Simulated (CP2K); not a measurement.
# GeSiH6 (SMILES [SiH3][GeH3]): revPBE-D3(BJ)/TZV2P-MOLOPT-PBE-GTH (core potential)

Aim: the energy change on altering one bond length of GeSiH6 at revPBE-D3(BJ)/TZV2P-MOLOPT-PBE-GTH (core potential), from 2 runs. 

The calculation is run with CP2K 2026.2.

**1. The system as given**

GeSiH6: 8 atoms, total charge 0, spin state singlet. SMILES: `[SiH3][GeH3]`. The coordinates come from a PBE0-D4/def2-TZVP relaxation.

Bond lengths: Si1–Ge2 2.378 Å, Si1–H3 1.487 Å, Si1–H4 1.487 Å, Si1–H5 1.487 Å, Ge2–H6 1.538 Å, Ge2–H7 1.538 Å, Ge2–H8 1.538 Å. Some angles: Si1–Ge2–H6 110.6°, Si1–Ge2–H7 110.6°, Si1–Ge2–H8 110.6°, Ge2–Si1–H3 110.1°, Ge2–Si1–H4 110.1°, Ge2–Si1–H5 110.1°, H6–Ge2–H7 108.3°, H6–Ge2–H8 108.3°, H7–Ge2–H8 108.3°, H3–Si1–H4 108.8°.

**2. The energy at revPBE-D3(BJ)/TZV2P-MOLOPT-PBE-GTH (core potential)**

File run.inp:

```
&force_eval
    method QS
    &dft
        basis_set_file_name BASIS_MOLOPT_UZH
        potential_file_name POTENTIAL_UZH
        charge 0
        multiplicity 1
        &qs
            method GPW
            eps_default 1.0E-10
        &end qs
        &mgrid
            cutoff 400
            rel_cutoff 50
            ngrids 4
        &end mgrid
        &poisson
            periodic NONE
            poisson_solver MULTIPOLE
        &end poisson
        &scf
            scf_guess ATOMIC
            eps_scf 1.0E-06
            max_scf 30
            &ot ON
                minimizer DIIS
                preconditioner FULL_ALL
            &end ot
            &outer_scf
                eps_scf 1.0E-06
                max_scf 8
            &end outer_scf
        &end scf
        &xc
            &xc_functional
                &pbe
                    parametrization REVPBE
                &end pbe
            &end xc_functional
            &vdw_potential
                potential_type PAIR_POTENTIAL
                &pair_potential
                    type DFTD3(BJ)
                    parameter_file_name dftd3.dat
                    reference_functional revPBE
                    r_cutoff 15
                &end pair_potential
            &end vdw_potential
        &end xc
        &print
            &moments
                periodic F
                reference COM
                max_moment 1
            &end moments
            &mo_cubes
                nlumo 3
                nhomo -1
                write_cube F
            &end mo_cubes
            &hirshfeld OFF
            &end hirshfeld
        &end print
    &end dft
    &subsys
        &cell
            abc [angstrom] 10.8 10.1 11
            periodic NONE
        &end cell
        &coord
            UNIT bohr
            Si    -0.9764215     0.7303791    -1.9090013
            Ge     1.0009879    -0.7441741     1.8470183
            H     -3.5808420     1.6198732    -1.3434063
            H     -1.1164502    -1.3386820    -3.8045856
            H      0.4928406     2.8619902    -2.9997513
            H      1.1699294     1.3863031     3.8161129
            H      3.6930918    -1.6828011     1.2833130
            H     -0.5089032    -2.9407918     3.0048535
        &end coord
        &topology
            &center_coordinates
            &end center_coordinates
        &end topology
        &kind Si
            basis_set TZV2P-MOLOPT-PBE-GTH-q4
            potential GTH-PBE-q4
        &end kind
        &kind Ge
            basis_set TZV2P-MOLOPT-PBE-GTH-q4
            potential GTH-PBE-q4
        &end kind
        &kind H
            basis_set TZV2P-MOLOPT-PBE-GTH-q1
            potential GTH-PBE-q1
        &end kind
    &end subsys
&end force_eval

&global
    project_name run
    run_type ENERGY
    print_level MEDIUM
&end global
```

The run is started by

```bash
$ OMP_NUM_THREADS=1 cp2k.psmp -i run.inp -o run.out
```

What it wrote:

```text
CP2K| version string:                                       CP2K version 2026.2
[...]
 GLOBAL| Method name                                                        CP2K
[...]
 GLOBAL| Run type                                                         ENERGY
[...]
 DFT| Spin restricted Kohn-Sham (RKS) calculation                            RKS
 DFT| Multiplicity                                                             1
[...]
 DFT| Charge                                                                   0
[...]
 FUNCTIONAL| PBE:
[...]
 QS| Method:                                                                 GPW
[...]
 QS| Density cutoff [a.u.]:                                                200.0
[...]
 QS| Relative density cutoff [a.u.]:                                        25.0
[...]
                             - Atoms:                                          8
[...]
                             - Spherical basis functions:                    142
[...]
 Number of electrons:                                                         14
[...]
     1 OT DIIS     0.15E+00    1.7     0.12562233       -10.4358192113 -1.04E+01
[...]
    18 OT DIIS     0.15E+00    1.8     0.00000091       -11.3945271380 -1.24E-10
  *** SCF run converged in    18 steps ***
[...]
  Overlap energy of the core charge distribution:               0.00000193700614
  Self energy of the core charge distribution:                -27.04772528226201
  Core Hamiltonian energy:                                      7.02173296815503
  Hartree energy:                                              13.10399537037870
  Exchange-correlation energy:                                 -4.46066770641709
  Dispersion energy:                                           -0.01186442483728
  Total energy:                                               -11.39452713797651
[...]
                     Mulliken Population Analysis
 #  Atom  Element  Kind  Atomic population                           Net charge
       1     Si       1          3.590635                              0.409365
       2     Ge       2          3.837052                              0.162948
       3     H        3          1.078390                             -0.078390
       4     H        3          1.078639                             -0.078639
       5     H        3          1.078442                             -0.078442
       6     H        3          1.112452                             -0.112452
       7     H        3          1.112140                             -0.112140
       8     H        3          1.112251                             -0.112251
 # Total charge                             14.000000                 -0.000000
[...]
  Dipole moment [Debye]
    X= -0.3119560E-01 Y=  0.2279524E-01 Z= -0.5997129E-01  Total=      0.0713396
[...]
 HOMO - LUMO gap [eV] :    6.787887
 ENERGY| Total FORCE_EVAL ( QS ) energy [hartree]            -11.394527137976507
[...]
```

It took 35 s on 1 thread of Arm Neoverse V1, shared host; peak memory 0.92 GiB.

**3. The distorted shape, same level**

File mol.inp:

```
&GLOBAL
 PROJECT_NAME mol
 RUN_TYPE ENERGY
 PRINT_LEVEL MEDIUM
&END GLOBAL

&FORCE_EVAL
 METHOD Quickstep
 &DFT
  BASIS_SET_FILE_NAME BASIS_MOLOPT_UZH
  POTENTIAL_FILE_NAME POTENTIAL_UZH
  CHARGE 0
  MULTIPLICITY 1
  ! Quickstep
  &QS
   METHOD GPW
   EPS_DEFAULT 1.0E-10
  &END QS
  ! real-space grids
  &MGRID
   CUTOFF 400
   REL_CUTOFF 50
   NGRIDS 4
  &END MGRID
  ! isolated system
  &POISSON
   PERIODIC NONE
   POISSON_SOLVER MULTIPOLE
  &END POISSON
  &SCF
   SCF_GUESS ATOMIC
   EPS_SCF 1.0E-06
   MAX_SCF 100
   ADDED_MOS 3
   &DIAGONALIZATION
    ALGORITHM STANDARD
   &END DIAGONALIZATION
   &MIXING
    METHOD PULAY_MIXING
    ALPHA 0.3
    NBUFFER 4
   &END MIXING
  &END SCF
  &XC
   &XC_FUNCTIONAL
    &PBE
     PARAMETRIZATION REVPBE
    &END PBE
   &END XC_FUNCTIONAL
   &VDW_POTENTIAL
    POTENTIAL_TYPE PAIR_POTENTIAL
    &PAIR_POTENTIAL
     TYPE DFTD3(BJ)
     PARAMETER_FILE_NAME dftd3.dat
     REFERENCE_FUNCTIONAL revPBE
     R_CUTOFF 15
    &END PAIR_POTENTIAL
   &END VDW_POTENTIAL
  &END XC
  &PRINT
   &MOMENTS
    PERIODIC F
    REFERENCE COM
    MAX_MOMENT 1
   &END MOMENTS
   &MO ON
    ENERGIES T
    OCCUPATION_NUMBERS T
    NDIGITS 6
    &EACH
     QS_SCF 0
    &END EACH
    ADD_LAST NUMERIC
   &END MO
   &HIRSHFELD OFF
   &END HIRSHFELD
  &END PRINT
 &END DFT
 &SUBSYS
  &CELL
   ABC [angstrom] 10.8 10.6 11
   PERIODIC NONE
  &END CELL
  &COORD
   Si     4.853600     5.425364     4.486750
   Ge     5.900000     4.645064     6.474350
   H      3.475400     5.896063     4.786050
   H      4.779500     4.330464     3.483650
   H      6.019831     7.117336     3.620964
   H      5.989400     5.772464     7.516350
   H      7.324600     4.148364     6.176050
   H      5.101000     3.482664     7.087050
  &END COORD
  &KIND Si
   BASIS_SET TZV2P-MOLOPT-PBE-GTH-q4
   POTENTIAL GTH-PBE-q4
  &END KIND
  &KIND Ge
   BASIS_SET TZV2P-MOLOPT-PBE-GTH-q4
   POTENTIAL GTH-PBE-q4
  &END KIND
  &KIND H
   BASIS_SET TZV2P-MOLOPT-PBE-GTH-q1
   POTENTIAL GTH-PBE-q1
  &END KIND
 &END SUBSYS
&END FORCE_EVAL
```

The run is started by

```bash
$ OMP_NUM_THREADS=1 cp2k.psmp -i mol.inp > mol.out 2>&1
```

What it wrote:

```text
CP2K| version string:                                       CP2K version 2026.2
[...]
 GLOBAL| Method name                                                        CP2K
[...]
 GLOBAL| Run type                                                         ENERGY
[...]
 DFT| Spin restricted Kohn-Sham (RKS) calculation                            RKS
 DFT| Multiplicity                                                             1
[...]
 DFT| Charge                                                                   0
[...]
 FUNCTIONAL| PBE:
[...]
 QS| Method:                                                                 GPW
[...]
 QS| Density cutoff [a.u.]:                                                200.0
[...]
 QS| Relative density cutoff [a.u.]:                                        25.0
[...]
                             - Atoms:                                          8
[...]
                             - Spherical basis functions:                    142
[...]
 Number of electrons:                                                         14
[...]
     1 NoMix/Diag. 0.30E+00    1.7     0.97553490       -10.8323855574 -1.08E+01
[...]
    21 Pulay/Diag. 0.30E+00    1.9     0.00000047       -11.3290687317  5.59E-07
  *** SCF run converged in    21 steps ***
[...]
  Overlap energy of the core charge distribution:               0.00000192809740
  Self energy of the core charge distribution:                -27.04772528226201
  Core Hamiltonian energy:                                      6.80257074016671
  Hartree energy:                                              13.28271749983935
  Exchange-correlation energy:                                 -4.35332846230084
  Dispersion energy:                                           -0.01330515527328
  Total energy:                                               -11.32906873173267
[...]
                     Mulliken Population Analysis
 #  Atom  Element  Kind  Atomic population                           Net charge
       1     Si       1          3.608290                              0.391710
       2     Ge       2          3.802404                              0.197596
       3     H        3          1.061336                             -0.061336
       4     H        3          1.061675                             -0.061675
       5     H        3          1.132290                             -0.132290
       6     H        3          1.110692                             -0.110692
       7     H        3          1.110495                             -0.110495
       8     H        3          1.112819                             -0.112819
 # Total charge                             14.000000                  0.000000
[...]
  Dipole moment [Debye]
    X= -0.4733951E+00 Y= -0.8669281E+00 Z=  0.5689641E+00  Total=      1.1399068
 ENERGY| Total FORCE_EVAL ( QS ) energy [hartree]            -11.329068731732667
[...]
```

Wall time 41 s (1 thread of Arm Neoverse V1, shared host); peak memory 1.3 GiB.

**4. Summary of results**

Level: revPBE-D3(BJ)/TZV2P-MOLOPT-PBE-GTH (core potential).

| quantity | value |
| --- | --- |
| first shape: total energy | -11.39453 Eh |
| first shape: dipole moment | 0.07 D |
| first shape: HOMO energy | -7.15 eV |
| first shape: LUMO energy | -0.36 eV |
| first shape: HOMO–LUMO gap | 6.79 eV |
| first shape: dispersion energy | -31.15 kJ/mol |
| distorted shape: total energy | -11.32907 Eh |
| distorted shape: dipole moment | 1.14 D |
| distorted shape: HOMO energy | -6.81 eV |
| distorted shape: LUMO energy | -2.47 eV |
| distorted shape: HOMO–LUMO gap | 4.34 eV |
| distorted shape: dispersion energy | -34.93 kJ/mol |
| energy change with the Si1–H5 bond stretched from 1.487 to 2.230 Å | 1.781 eV |

**Reading.** With the Si1–H5 bond stretched from 1.487 to 2.230 Å the energy rises by 1.78 eV (41 kcal/mol). The first shape isn't relaxed at this level, so the change isn't measured from a minimum.
